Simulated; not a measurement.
**SiSn4: a trial structure relaxed**

Where does this trial cell of SiSn4 go when cell and atoms are let free, and does the end survive a random kick?

Computed with an electronic-structure code (DFT PBE, scalar-relativistic, plane waves, PAW, unless a step's input says otherwise).

## (1) Starting point

It takes space group I4/m (No. 87, tetragonal). The conventional cell has a = 7.387 Å, b = 7.387 Å, c = 4.672 Å, α = 90.00°, β = 90.00°, γ = 90.00°. Si (site symmetry 4/m) is surrounded by 12 Sn at 3.30 Å. Sn (site symmetry m) has 9 Sn at 3.30 Å and 3 Si at 3.30 Å as nearest neighbours.

Structure file:

```cif
data_structure
_symmetry_space_group_name_H-M 'I4/m'
_symmetry_Int_Tables_number 87
_cell_length_a 7.3873
_cell_length_b 7.3873
_cell_length_c 4.6721
_cell_angle_alpha 90.000
_cell_angle_beta 90.000
_cell_angle_gamma 90.000
_cell_volume 254.96
loop_
_atom_site_label
_atom_site_type_symbol
_atom_site_symmetry_multiplicity
_atom_site_Wyckoff_symbol
_atom_site_fract_x
_atom_site_fract_y
_atom_site_fract_z
_atom_site_occupancy
Si1 Si 2 b 0.00000 0.00000 0.50000 1
Sn1 Sn 8 h 0.20000 0.40000 0.50000 1
```


## (2) A first look at the guess

The input, input.yaml:

```yaml
crystal:
  lattice:
    - [-3.69362859, 3.69362859, 2.33605584]
    - [3.69362859, -3.69362859, 2.33605584]
    - [3.69362859, 3.69362859, -2.33605584]
  atoms:
    - { symbol: Si, position: [0.5, 0.5, 0.0] }
    - { symbol: Sn, position: [0.1, 0.7, 0.8] }
    - { symbol: Sn, position: [0.9, 0.3, 0.2] }
    - { symbol: Sn, position: [0.7, 0.9, 0.6] }
    - { symbol: Sn, position: [0.3, 0.1, 0.4] }
basis:
  ecutwfc: 420
kpoints:
  mp_grid: { grid: [4, 4, 4] }
hamiltonian:
  xc: pbe
scf:
  occupations: { method: gaussian, width: 0.1 }
  lower_state_search: "off"
output:
  forces: true
  stress: true
  eigenvalues: true
```

Started as:

```console
dft run input.yaml --threads 1 --pin off --max-ram 2560MiB --backend cpu --events-out ev --progress --plain --runs-dir out
```

The program printed (excerpt; [...] marks lines left out):

```text
[...]
SCF converged after 7 iterations
Free energy (F): -24731.051567 eV
[...]
E sigma→0 (E₀):  -24731.038011 eV
Entropy (-TS):   -0.027111 eV (-5.422 meV/atom)
Fermi energy:    10.428028 eV
[...]
--- Forces (eV/Å), atoms counted from 1 ---
  atom   1  Si    -0.00000000    -0.00000000    -0.00000000
  atom   2  Sn     0.20924895     0.03161774     0.00000000
  atom   3  Sn    -0.20924895    -0.03161774     0.00000000
  atom   4  Sn    -0.03161774     0.20924895     0.00000000
  atom   5  Sn     0.03161774    -0.20924895     0.00000000
[...]
--- Stress (GPa, compression-positive) ---
        0.476651       0.000000       0.000000
       -0.000000       0.476651       0.000000
        0.000000       0.000000       0.536869
  P = ⅓ Tr σ = 0.4967 GPa (4.967 kbar)
--- Band table (eV; the first three rows and the last of 14) ---
[...]
```

Run time: 3.3 s. Hardware: 1 thread of Intel Xeon Platinum 8488C (Sapphire Rapids), shared host; peak memory 0.45 GiB.

Read-out: pressure 0.5 GPa, largest force 0.21 eV/Å, gap on this mesh none (metal). The relaxation goes to the converged mesh at once.

(Part 1 of 4 ends here.)
